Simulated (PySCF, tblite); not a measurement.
# C₅H₉OPSi: geometry, infrared bands and NMR shifts

Wanted: the infrared bands and NMR shifts of C₅H₉OPSi (`CC#C[C@@H]1CO[Si@@H]1P`), by calculation.

The runs use tblite 0.8.0 and PySCF 2.14.0, with density-fitted response routines of our own; the level of theory stands in each step. All values are computed, except where a source is named. Atoms count from 0, in the outputs and in this text.

## (1) The starting structure

17 atoms, charge 0, multiplicity 1; geometry from: force field or distance geometry start.

Bonds of the start (Å): C0–C1 1.47, C1–C2 1.24, C2–C3 1.44, C3–C4 1.49, C4–O5 1.41, O5–Si6 1.73, Si6–P7 2.19, Si6–C3 1.84, C0–H8 1.09, C0–H9 1.14, C0–H10 1.11, C3–H11 1.11, C4–H12 1.11, C4–H13 1.10, Si6–H14 1.44, P7–H15 1.46, P7–H16 1.46.

## (2) Geometry optimisation with GFN2-xTB

The job: settings as JSON, then the geometry in Å.

```
{"job": {"kind": "relax", "xc": "GFN2-xTB", "basis": "xTB"}, "charge": 0, "multiplicity": 1}
C     -3.133500    -1.059700    -0.556700
C     -1.998300    -0.378900     0.084300
C     -1.039300     0.165300     0.647200
C      0.052800     0.834900     1.303800
C      0.906900     1.663400     0.409300
O      1.904200     1.540000     1.391600
Si     1.601800    -0.156300     1.277500
P      2.318300    -0.864800    -0.665600
H     -2.931600    -2.126600    -0.669100
H     -4.057800    -0.952200     0.096300
H     -3.400700    -0.537600    -1.494100
H     -0.195200     1.357800     2.249700
H      1.296300     1.144500    -0.489700
H      0.530800     2.680400     0.254400
H      1.948000    -0.948400     2.432800
H      2.688500    -2.279000    -0.633100
H      3.501700    -0.070900    -0.999100
```

Run with:

```bash
$ OMP_NUM_THREADS=1 python probes_run.py task.json out
```

The driver reads the jobs from task.json and runs them one after another.

**Question.** This job is followed by: GFN2-xTB harmonic vibrations, gas phase; GIAO PBE0/pcSseg-1 NMR shielding, non-relativistic, gas phase. Predict these results of the whole session: strongest single infrared mode (GFN2-xTB); zero-point energy (GFN2-xTB); ¹³C shifts against TMS (PBE0/pcSseg-1); ¹H shifts against TMS (PBE0/pcSseg-1, means over atoms taken as alike); ¹⁷O shifts against H2O (PBE0/pcSseg-1); ²⁹Si shifts against TMS (PBE0/pcSseg-1); ³¹P shifts against H3PO4 (PBE0/pcSseg-1).

As calculated:

| quantity | value |
| --- | --- |
| strongest single infrared mode (GFN2-xTB) | 2185 cm⁻¹, 337 km/mol |
| zero-point energy (GFN2-xTB) | 75.9 kcal/mol |
| ¹³C shifts against TMS (PBE0/pcSseg-1) | 87.9, 84.4, 80.0, 27.1, 5.2 ppm |
| ¹H shifts against TMS (PBE0/pcSseg-1, means over atoms taken as alike) | 6.73, 5.14, 4.87, 3.03, 2.09, 1.06 ppm |
| ¹⁷O shifts against H2O (PBE0/pcSseg-1) | 46.9 ppm |
| ²⁹Si shifts against TMS (PBE0/pcSseg-1) | 47.6 ppm |
| ³¹P shifts against H3PO4 (PBE0/pcSseg-1) | -294.1 ppm |

**Reading.** Over 119 steps the energy fell by 2.682 eV; of the close pairs, C3–Si6 changed most, 1.839 to 1.927 Å. The lowest mode is imaginary (32i cm⁻¹), so the xTB geometry is not a minimum. The strongest single mode, at 2185 cm⁻¹, moves mainly H14. Unscaled tight-binding wavenumbers are off by several per cent, some by more. Its intensities can rank the bands wrongly. At PBE0/pcSseg-1: The widest tensor belongs to C2: span 266 ppm, with a paramagnetic part of -158 ppm.

Wall-clock times with 17 atoms in the input: PBE0/pcSseg-1 NMR shielding in PySCF, 64 s, on one thread of Arm Neoverse N1. The hosts were shared, so the times are rough.
